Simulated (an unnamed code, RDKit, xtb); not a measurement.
**CH9NOSi2: which of the isomers drawn lies lowest?**

Which of a sample of isomers of CH9NOSi2 is the most stable in the gas at 298.15 K, and what are its properties? The sample is small against all isomers, and the most stable one of this formula need not be in it.

Plan: many cheap relaxations first (GFN2-xTB), then density-functional screening, relaxation at PBE0-D3(BJ)/def2-SVP, vibrations (at GFN2-xTB) and a final energy. The numbers are computed, not measured.

**1. Candidates**

Isomers were taken from a list of plausible structures; this is a sample, not all of them. That gives 8 candidates.

```csv
label,SMILES,spin
c096,CO[SiH2][SiH2]N,singlet
c334,CN([SiH3])[SiH2]O,singlet
c419,C[Si@H](O)[SiH2]N,singlet
c595,CN[Si@H](O)[SiH3],singlet
c612,CO[SiH2]N[SiH3],singlet
c726,CN[SiH2]O[SiH3],singlet
c737,CO[Si@H](N)[SiH3],singlet
c875,C[Si@H](N)O[SiH3],singlet
```

Candidates are built by distance geometry, with a force field where one applies, in up to four conformers (letters a to d).

**2. First filter: tight binding**

All 25 starts are relaxed the same way. One of them, c875a (taken from a list of plausible isomers, embedded by distance geometry and MMFF94), in full:

File start.xyz:

```xyz
14
c875a
C      1.610678    -0.568496    -1.342318
N     -1.042480     0.567344    -1.964238
O     -0.653336    -0.257631     0.513215
Si    -0.189107    -0.609825    -1.086055
Si    -0.346609    -0.786913     2.057455
H      2.023321     0.431901    -1.109138
H      2.153456    -1.308895    -0.825575
H      1.844675    -0.742855    -2.421663
H     -0.803953    -1.895856    -1.441262
H     -1.951392     0.657705    -1.610759
H     -1.178857     0.198116    -2.892600
H      1.117553    -0.797296     2.301870
H     -1.081607     0.027973     3.034325
H     -0.805372    -2.228856     2.148011
```

Run with:

```sh
$ xtb start.xyz --gfn 2 --opt
```

The program printed, shortened:

```text
* xtb version 6.7.1
[...]
          :  # basis functions                  41          :
[...]
          :  # electrons                        32          :
[...]
          :  Hamiltonian                  GFN2-xTB          :
[...]
          :  net charge                          0          :
          :  unpaired electrons                  0          :
[...]
   *** convergence criteria satisfied after 14 iterations ***
[...]
   *** GEOMETRY OPTIMIZATION CONVERGED AFTER 46 ITERATIONS ***
[...]
   *** convergence criteria satisfied after 3 iterations ***
[...]
         ::                     SUMMARY                     ::
         :::::::::::::::::::::::::::::::::::::::::::::::::::::
         :: total energy             -17.298713667903 Eh    ::
         :: gradient norm              0.000548073447 Eh/a0 ::
         :: HOMO-LUMO gap              5.632026257087 eV    ::
         ::.................................................::
         :: SCC energy               -17.483281243040 Eh    ::
         :: -> isotropic ES            0.061943562899 Eh    ::
         :: -> anisotropic ES          0.005721113035 Eh    ::
         :: -> anisotropic XC          0.002780188915 Eh    ::
         :: -> dispersion             -0.008971341709 Eh    ::
         :: repulsion energy           0.184567575137 Eh    ::
         :: add. restraining           0.000000000000 Eh    ::
         :: total charge              -0.000000000000 e     ::
         :::::::::::::::::::::::::::::::::::::::::::::::::::::
[...]
        16        2.0000           -0.3829614             -10.4209 (HOMO)
        17                         -0.1759882              -4.7889 (LUMO)
[...]
     #   Z          covCN         q      C6AA      α(0)
     1   6 C        3.651    -0.204    24.893     7.166
     2   7 N        2.541    -0.402    30.461     8.197
     3   8 O        1.540    -0.451    21.950     6.320
     4  14 Si       3.454     0.546   101.610    19.631
     5  14 Si       3.595     0.512    97.865    19.005
     6   1 H        0.925     0.036     2.509     2.477
     7   1 H        0.925     0.023     2.694     2.567
     8   1 H        0.925     0.016     2.799     2.616
     9   1 H        0.917    -0.079     4.895     3.461
    10   1 H        0.861     0.154     1.371     1.834
    11   1 H        0.861     0.153     1.383     1.842
    12   1 H        0.918    -0.103     5.662     3.722
    13   1 H        0.918    -0.102     5.647     3.717
    14   1 H        0.919    -0.098     5.501     3.668
[...]
     #   Z sym  total        # sym  WBO       # sym  WBO       # sym  WBO
 ---------------------------------------------------------------------------
     1   6 C    3.979 --     8 H    0.999     7 H    0.995     6 H    0.987
                             4 Si   0.878
     2   7 N    3.204 --     4 Si   1.147    11 H    0.970    10 H    0.966
     3   8 O    2.336 --     5 Si   1.117     4 Si   1.041
     4  14 Si   3.995 --     2 N    1.147     3 O    1.041     1 C    0.878
                             9 H    0.869
     5  14 Si   3.842 --     3 O    1.117    14 H    0.893    12 H    0.893
                            13 H    0.892
     6   1 H    0.999 --     1 C    0.987
     7   1 H    0.999 --     1 C    0.995
     8   1 H    1.000 --     1 C    0.999
     9   1 H    0.994 --     4 Si   0.869
    10   1 H    0.976 --     2 N    0.966
[...]
molecular dipole:
                 x           y           z       tot (Debye)
 q only:       -0.266       0.266      -0.243
   full:       -0.164       0.344      -0.481       1.560
molecular quadrupole (traceless):
[...]
          | TOTAL ENERGY              -17.298713667903 Eh   |
          | GRADIENT NORM               0.000548073447 Eh/α |
          | HOMO-LUMO GAP               5.632026257087 eV   |
           -------------------------------------------------
[...]
```

**3. What the search left**

25 of the 25 relaxations converged. 25 distinct structures remain, the lowest 22 here:

```csv
label,start,SMILES after,spin,energy (kcal/mol)
c726b,drawn,CN[SiH2]O[SiH3],singlet,0.0
c726c,drawn,CN[SiH2]O[SiH3],singlet,0.8
c726a,drawn,CN[SiH2]O[SiH3],singlet,1.8
c875a,drawn,C[Si@H](N)O[SiH3],singlet,6.0
c875b,drawn,C[Si@H](N)O[SiH3],singlet,7.3
c334a,drawn,CN([SiH3])[SiH2]O,singlet,21.6
c612b,drawn,CO[SiH2]N[SiH3],singlet,22.5
c612d,drawn,CO[SiH2]N[SiH3],singlet,23.2
c612a,drawn,CO[SiH2]N[SiH3],singlet,23.8
c612c,drawn,CO[SiH2]N[SiH3],singlet,24.2
c595a,drawn,CN[Si@H](O)[SiH3],singlet,48.8
c595b,drawn,CN[Si@H](O)[SiH3],singlet,49.7
c096d,drawn,CO[SiH2][SiH2]N,singlet,50.1
c595c,drawn,CN[Si@H](O)[SiH3],singlet,51.2
c595d,drawn,CN[Si@H](O)[SiH3],singlet,51.5
c096a,drawn,CO[SiH2][SiH2]N,singlet,51.5
c096b,drawn,CO[SiH2][SiH2]N,singlet,52.2
c096c,drawn,CO[SiH2][SiH2]N,singlet,52.5
c419d,drawn,C[Si@H](O)[SiH2]N,singlet,52.6
c737c,drawn,CO[Si@H](N)[SiH3],singlet,53.1
c737b,drawn,CO[Si@H](N)[SiH3],singlet,53.1
c419b,drawn,C[Si@H](O)[SiH2]N,singlet,54.1
```

**4. Single points on the low minima**

A choice of the minima (the low ones first, few conformers of a pattern, up to a cap) and the lowest that fell apart get a single point at r2SCAN-D4/def2-SVP on the tight-binding geometry, and one at HF/STO-3G for comparison. The lowest singlets are also tried as triplets at the same geometry (label ending in t). Within 30 kcal/mol but not screened, among others: c726a, c612a, c612c. The first, c726b:

File input.yaml:

```yaml
crystal:
  periodic: [false, false, false]
  atoms:
    - {symbol: C, position_ang: [0.759038, 0.563815, -3.604617]}
    - {symbol: N, position_ang: [1.216383, 0.251169, -2.275512]}
    - {symbol: O, position_ang: [1.164959, -0.387370, 0.261716]}
    - {symbol: Si, position_ang: [0.168883, -0.215240, -1.005921]}
    - {symbol: Si, position_ang: [1.452868, -0.829182, 1.785798]}
    - {symbol: H, position_ang: [1.544515, 0.359739, -4.334345]}
    - {symbol: H, position_ang: [-0.099648, -0.062794, -3.833656]}
    - {symbol: H, position_ang: [0.452990, 1.610651, -3.710293]}
    - {symbol: H, position_ang: [2.066710, 0.739024, -2.034881]}
    - {symbol: H, position_ang: [-0.860241, 0.755104, -0.609151]}
    - {symbol: H, position_ang: [-0.426038, -1.506498, -1.349029]}
    - {symbol: H, position_ang: [1.033699, -2.218833, 1.962039]}
    - {symbol: H, position_ang: [0.690444, 0.050958, 2.671029]}
    - {symbol: H, position_ang: [2.894466, -0.653701, 1.933942]}
basis:
  gaussian: {orbitals: def2-SVP}
hamiltonian: {xc: {name: r2SCAN}, dispersion: d4}
scf: {lower_state_search: "off"}
```

Run with:

```sh
$ dft run input.yaml --threads 2 --pin off --max-ram 4350MiB --events-out events.jsonl --progress --plain --runs-dir runs
```

The program printed, shortened:

```text
Warning: RAYON_NUM_THREADS=2 ignored (pool sized by the plan → 2); use --threads N
Functional definition: r2SCAN
  name "r2SCAN"
[...]
1387 factors; their error is unknown
[...]
mean field -20465.53409462 eV, -752.0945059400 hartree, gradient 4.2e-6 eV, S^2 0.000000; 0 other end points of the search recorded, 0 dependent functions left out
reference -20465.53410734 eV, -752.0945064076 hartree; 29, 29 occupied and 94, 94 virtual orbitals, 1387 factors
Total energy: -20465.60915722 eV, -752.0972644397 hartree
Checks for a lower state left out: stability, starts, cluster_reference, orbital_swaps, neighbouring_geometries, increment
```

It took 2.6 s on 2 threads of Intel Xeon at 2.70GHz, shared host.

Relative energies in kcal/mol, each column from its lowest structure that stays in one piece:

```csv
label,SMILES,spin,GFN2-xTB,HF/STO-3G,r2SCAN-D4/def2-SVP
c875a,C[Si@H](N)O[SiH3],singlet,6.0,0.0,0.0
c875b,C[Si@H](N)O[SiH3],singlet,7.3,2.0,1.5
c726c,CN[SiH2]O[SiH3],singlet,0.8,15.4,19.6
c726b,CN[SiH2]O[SiH3],singlet,0.0,15.4,21.1
c334a,CN([SiH3])[SiH2]O,singlet,21.6,17.1,29.1
c612d,CO[SiH2]N[SiH3],singlet,23.2,13.9,32.4
c612b,CO[SiH2]N[SiH3],singlet,22.5,13.2,34.1
c875at,C[Si@H](N)O[SiH3],triplet,–,–,151.7
c726ct,CN[SiH2]O[SiH3],triplet,–,–,160.4
```

Measured from c875a, GFN2-xTB misplaces c726b by 27 kcal/mol against r2SCAN-D4/def2-SVP, so minima dropped on its energies alone could hide the lowest isomer.

**5. Third filter: density-functional geometries**

3 candidates are relaxed at PBE0-D3(BJ)/def2-SVP (chosen among the lowest in one piece, one conformer a pattern). The first, c875a:

File input.yaml:

```yaml
crystal:
  periodic: [false, false, false]
  atoms:
    - {symbol: C, position_ang: [1.626777, -0.570277, -1.497556]}
    - {symbol: N, position_ang: [-1.010619, 0.657076, -1.476006]}
    - {symbol: O, position_ang: [-0.501434, -1.217643, 0.388718]}
    - {symbol: Si, position_ang: [-0.216853, -0.842080, -1.168670]}
    - {symbol: Si, position_ang: [-0.420724, -0.950534, 1.979582]}
    - {symbol: H, position_ang: [1.987182, 0.331137, -1.010598]}
    - {symbol: H, position_ang: [2.213176, -1.404180, -1.125033]}
    - {symbol: H, position_ang: [1.829784, -0.476314, -2.559537]}
    - {symbol: H, position_ang: [-0.744613, -2.026943, -1.855037]}
    - {symbol: H, position_ang: [-1.965696, 0.763516, -1.174314]}
    - {symbol: H, position_ang: [-0.878490, 1.107635, -2.366140]}
    - {symbol: H, position_ang: [0.960980, -0.640192, 2.348786]}
    - {symbol: H, position_ang: [-1.307833, 0.165045, 2.311278]}
    - {symbol: H, position_ang: [-0.874669, -2.209830, 2.565795]}
basis:
  gaussian: {orbitals: def2-SVP}
hamiltonian: {xc: {name: PBE0}, dispersion: d3bj}
scf: {lower_state_search: off}
relax: {f_tol: 0.006}
```

Run with:

```sh
$ dft run input.yaml --threads 2 --pin off --max-ram 4350MiB --events-out events.jsonl --progress --plain --runs-dir runs
```

The program printed, shortened:

```text
Warning: RAYON_NUM_THREADS=2 ignored (pool sized by the plan → 2); use --threads N
[...]
Functional definition: PBE0
  name "PBE0"
[...]
1295 factors; integrals over basis functions are off by at most 5.3e-4 eV
[...]
mean field -20458.42848957 eV, -751.8333797709 hartree, gradient 7.9e-6 eV, S^2 0.000000; 0 other end points of the search recorded, 0 dependent functions left out
[...]
reference -20458.42852270 eV, -751.8333809884 hartree; 29, 29 occupied and 94, 94 virtual orbitals, 1295 factors
relax step   1: F+E_penalty+E_count = -20458.70131377 eV  Δ(F+E_penalty+E_count) = +0.000e0 eV  max|allowed force component| = 8.712e-1 eV/Å  Δτ_max = 0.0000 Å  (13 SCF iters, accepted)
[...]
relax step  11: F+E_penalty+E_count = -20458.92617238 eV  Δ(F+E_penalty+E_count) = -7.810e-3 eV  max|allowed force component| = 6.024e-2 eV/Å  Δτ_max = 0.1915 Å  (17 SCF iters, accepted)
[...]
Atom 5 at     2.247520    -0.062338    -1.275462 Å, force     0.000120     0.000485    -0.000550 eV/Å
Atom 6 at     2.144607    -1.798849    -1.635385 Å, force     0.000386    -0.000267     0.000529 eV/Å
Atom 7 at     1.656968    -0.602764    -2.871143 Å, force    -0.001601     0.000388     0.000718 eV/Å
Atom 8 at    -0.970011    -1.831283    -1.840199 Å, force    -0.001727     0.001161     0.001193 eV/Å
Atom 9 at    -1.819158     0.812906    -1.254892 Å, force    -0.000300    -0.000023     0.000788 eV/Å
Atom 10 at    -0.323985     1.541321    -1.048280 Å, force    -0.000762    -0.002013    -0.001118 eV/Å
Atom 11 at    -0.057276     0.476144     2.292047 Å, force     0.000739     0.001464     0.000451 eV/Å
Atom 12 at    -2.099813    -0.752380     1.857268 Å, force    -0.001491    -0.000279    -0.000002 eV/Å
Atom 13 at    -0.235002    -1.850347     2.964159 Å, force     0.000511    -0.001716     0.001061 eV/Å
Dipole moment:    -0.033884     0.332023    -0.086820 e Å
Checks for a lower state left out: stability, starts, cluster_reference, orbital_swaps, neighbouring_geometries, increment
```

It took 2.7 min on 2 threads of Intel Xeon at 2.70GHz, shared host.

Energy change by step (eV): 0.0000, -0.1475, -0.1642, -0.1682, -0.1772, -0.1824, -0.1970, -0.2047, -0.2142, -0.2170, -0.2249, -0.2257, -0.2263, -0.2267, -0.2271, -0.2275, -0.2279, -0.2282, -0.2294, -0.2279, -0.2126, -0.2297, -0.2307, -0.2301, -0.2315, -0.2320, -0.2324, -0.2326, -0.2329, -0.2333.

After the run. Bond lengths: C1–Si4 1.861 Å, N2–Si4 1.722 Å, O3–Si4 1.677 Å, O3–Si5 1.655 Å, C1–H6 1.102 Å, C1–H7 1.100 Å, C1–H8 1.100 Å, Si4–H9 1.490 Å, N2–H10 1.013 Å, N2–H11 1.013 Å, Si5–H12 1.496 Å, Si5–H13 1.497 Å, Si5–H14 1.490 Å. Some angles: C1–Si4–N2 110.1°, C1–Si4–O3 106.9°, N2–Si4–O3 112.8°, Si4–O3–Si5 135.5°, C1–Si4–H9 113.2°, N2–Si4–H9 106.9°, O3–Si4–H9 107.0°, Si4–C1–H6 110.6°, Si4–C1–H7 110.5°, Si4–C1–H8 111.2°.

**6. After refinement**

```csv
label,spin,r2SCAN-D4/def2-SVP (kcal/mol),"PBE0-D3(BJ)/def2-SVP, relaxed (kcal/mol)",time
c875a,singlet,0.0,0.0,2.7 min
c726c,singlet,19.6,18.0,2.5 min
c334a,singlet,29.1,29.3,44 s
```

c875a: Bond lengths: C1–Si4 1.861 Å, N2–Si4 1.722 Å, O3–Si4 1.677 Å, O3–Si5 1.655 Å, C1–H6 1.102 Å, C1–H7 1.100 Å, C1–H8 1.100 Å, Si4–H9 1.490 Å, N2–H10 1.013 Å, N2–H11 1.013 Å, Si5–H12 1.496 Å, Si5–H13 1.497 Å, Si5–H14 1.490 Å. Some angles: C1–Si4–N2 110.1°, C1–Si4–O3 106.9°, N2–Si4–O3 112.8°, Si4–O3–Si5 135.5°, C1–Si4–H9 113.2°, N2–Si4–H9 106.9°, O3–Si4–H9 107.0°, Si4–C1–H6 110.6°, Si4–C1–H7 110.5°, Si4–C1–H8 111.2°.

c726c: Bond lengths: C1–N2 1.443 Å, N2–Si4 1.717 Å, O3–Si4 1.670 Å, O3–Si5 1.657 Å, C1–H6 1.101 Å, C1–H7 1.106 Å, C1–H8 1.104 Å, N2–H9 1.014 Å, Si4–H10 1.490 Å, Si4–H11 1.488 Å, Si5–H12 1.490 Å, Si5–H13 1.497 Å, Si5–H14 1.496 Å. Some angles: C1–N2–Si4 126.1°, N2–Si4–O3 114.1°, Si4–O3–Si5 137.4°, C1–N2–H9 114.5°, Si4–N2–H9 118.5°, N2–C1–H6 109.7°, N2–C1–H7 113.5°, N2–C1–H8 111.9°, N2–Si4–H10 106.6°, N2–Si4–H11 109.3°.

c334a: Bond lengths: C1–N2 1.461 Å, N2–Si4 1.745 Å, N2–Si5 1.739 Å, O3–Si5 1.666 Å, C1–H6 1.104 Å, C1–H7 1.105 Å, C1–H8 1.102 Å, Si4–H9 1.491 Å, Si4–H10 1.499 Å, Si4–H11 1.498 Å, Si5–H12 1.488 Å, Si5–H13 1.492 Å, O3–H14 0.962 Å. Some angles: C1–N2–Si4 117.0°, C1–N2–Si5 117.0°, Si4–N2–Si5 125.8°, N2–Si5–O3 111.5°, N2–C1–H6 111.3°, N2–C1–H7 112.6°, N2–C1–H8 110.7°, N2–Si4–H9 108.7°, N2–Si4–H10 112.2°, N2–Si4–H11 109.8°.

**7. Are they minima? Harmonic frequencies**

The lowest few in one piece go on as finalists. In this search the thermal terms come from GFN2-xTB at its own nearest minimum. The first, c875a:

File start.xyz:

```xyz
14
c875a
C      1.649883    -0.828830    -1.794341
N     -0.814799     0.687467    -1.285532
O      0.013298    -1.376643     0.467277
Si    -0.087202    -0.865461    -1.126831
Si    -0.608062    -0.862529     1.912582
H      2.247520    -0.062338    -1.275462
H      2.144607    -1.798849    -1.635385
H      1.656968    -0.602764    -2.871143
H     -0.970011    -1.831283    -1.840199
H     -1.819158     0.812906    -1.254892
H     -0.323985     1.541321    -1.048280
H     -0.057276     0.476144     2.292047
H     -2.099813    -0.752380     1.857268
H     -0.235002    -1.850347     2.964159
```

Run with:

```sh
$ xtb start.xyz --gfn 2 --ohess tight
```

The program printed, shortened:

```text
* xtb version 6.7.1
[...]
          :  # basis functions                  41          :
[...]
          :  # electrons                        32          :
[...]
          :  Hamiltonian                  GFN2-xTB          :
[...]
          :  net charge                          0          :
          :  unpaired electrons                  0          :
[...]
   *** convergence criteria satisfied after 13 iterations ***
[...]
   *** GEOMETRY OPTIMIZATION CONVERGED AFTER 39 ITERATIONS ***
[...]
   *** convergence criteria satisfied after 3 iterations ***
[...]
         ::                     SUMMARY                     ::
         :::::::::::::::::::::::::::::::::::::::::::::::::::::
         :: total energy             -17.297269907822 Eh    ::
         :: gradient norm              0.000273882694 Eh/a0 ::
         :: HOMO-LUMO gap              5.614316788795 eV    ::
         ::.................................................::
         :: SCC energy               -17.482766378937 Eh    ::
         :: -> isotropic ES            0.061749471554 Eh    ::
         :: -> anisotropic ES          0.006191352872 Eh    ::
         :: -> anisotropic XC          0.004865207133 Eh    ::
         :: -> dispersion             -0.008805894974 Eh    ::
         :: repulsion energy           0.185496471114 Eh    ::
         :: add. restraining           0.000000000000 Eh    ::
         :: total charge              -0.000000000000 e     ::
         :::::::::::::::::::::::::::::::::::::::::::::::::::::
[...]
        16        2.0000           -0.3824053             -10.4058 (HOMO)
        17                         -0.1760830              -4.7915 (LUMO)
[...]
molecular dipole:
                 x           y           z       tot (Debye)
 q only:       -0.124       0.307      -0.043
   full:        0.102       0.468       0.024       1.219
molecular quadrupole (traceless):
[...]
          | TOTAL ENERGY              -17.297269907823 Eh   |
          | TOTAL ENTHALPY            -17.187924358914 Eh   |
          | TOTAL FREE ENERGY         -17.234356044989 Eh   |
          | GRADIENT NORM               0.000273855788 Eh/α |
[...]
```

**8. Thermal terms of the finalists**

As xtb prints them, at 298.15 K, with its own treatment of low modes:

```csv
label,SMILES,spin,lowest mode (cm⁻¹),zero-point (kcal/mol),G − E (kcal/mol)
c875a,C[Si@H](N)O[SiH3],singlet,18,61.6,39.5
c726c,CN[SiH2]O[SiH3],singlet,17,61.2,39.2
c334a,CN([SiH3])[SiH2]O,singlet,51,61.1,40.2
```

**9. The final energy**

Each finalist gets a single point at CCSD(T)/def2-SVP + MP2/def2-TZVPP - MP2/def2-SVP.

c875a, CCSD(T)/def2-SVP:

File input.yaml:

```yaml
crystal:
  periodic: [false, false, false]
  atoms:
    - {symbol: C, position_ang: [1.649883, -0.828830, -1.794341]}
    - {symbol: N, position_ang: [-0.814799, 0.687467, -1.285532]}
    - {symbol: O, position_ang: [0.013298, -1.376643, 0.467277]}
    - {symbol: Si, position_ang: [-0.087202, -0.865461, -1.126831]}
    - {symbol: Si, position_ang: [-0.608062, -0.862529, 1.912582]}
    - {symbol: H, position_ang: [2.247520, -0.062338, -1.275462]}
    - {symbol: H, position_ang: [2.144607, -1.798849, -1.635385]}
    - {symbol: H, position_ang: [1.656968, -0.602764, -2.871143]}
    - {symbol: H, position_ang: [-0.970011, -1.831283, -1.840199]}
    - {symbol: H, position_ang: [-1.819158, 0.812906, -1.254892]}
    - {symbol: H, position_ang: [-0.323985, 1.541321, -1.048280]}
    - {symbol: H, position_ang: [-0.057276, 0.476144, 2.292047]}
    - {symbol: H, position_ang: [-2.099813, -0.752380, 1.857268]}
    - {symbol: H, position_ang: [-0.235002, -1.850347, 2.964159]}
basis:
  gaussian:
    orbitals: def2-SVP
correlation:
  method: ccsd_t
  frozen_orbitals: {C: 1, Si: 5, O: 1, "N": 1, H: 0}
```

Run with:

```sh
$ dft run input.yaml --threads 2 --pin off --max-ram 4350MiB --events-out events.jsonl --progress --plain --runs-dir runs
```

The program printed, shortened:

```text
Warning: RAYON_NUM_THREADS=2 ignored (pool sized by the plan → 2); use --threads N
Functional definition: HF
  name "HF"
[...]
1214 factors; integrals over basis functions are off by at most 1.2e-3 eV
[...]
mean field -20411.35411399 eV, -750.1034283764 hartree, gradient 2.6e-6 eV, S^2 0.000000; 0 other end points of the search recorded, 0 dependent functions left out
13 core orbitals not correlated: weight in the atoms' cores, before any rotation towards them, 1.000 or more for the frozen orbitals, at most 0.000 for the correlated occupied ones
reference -20411.35411399 eV, -750.1034283764 hartree; 16, 16 occupied and 94, 94 virtual orbitals, 1214 factors
second order -18.98874107 eV of doubles, -0.00000000 eV of singles
cycle   1  -20.01939984 eV  change    -1.0e0 eV  update   1.0e-1
[...]
cycle   8  -20.68209002 eV  change    1.8e-5 eV  update   3.5e-5
perturbative correction -0.50069336 eV, -0.0184001415 hartree
Total energy: -20432.53689737 eV, -750.8818813075 hartree
```

It took 15 s on 2 threads of Intel Xeon at 2.70GHz, shared host; peak memory 0.69 GiB.

(Continued in part 2 of 2.)
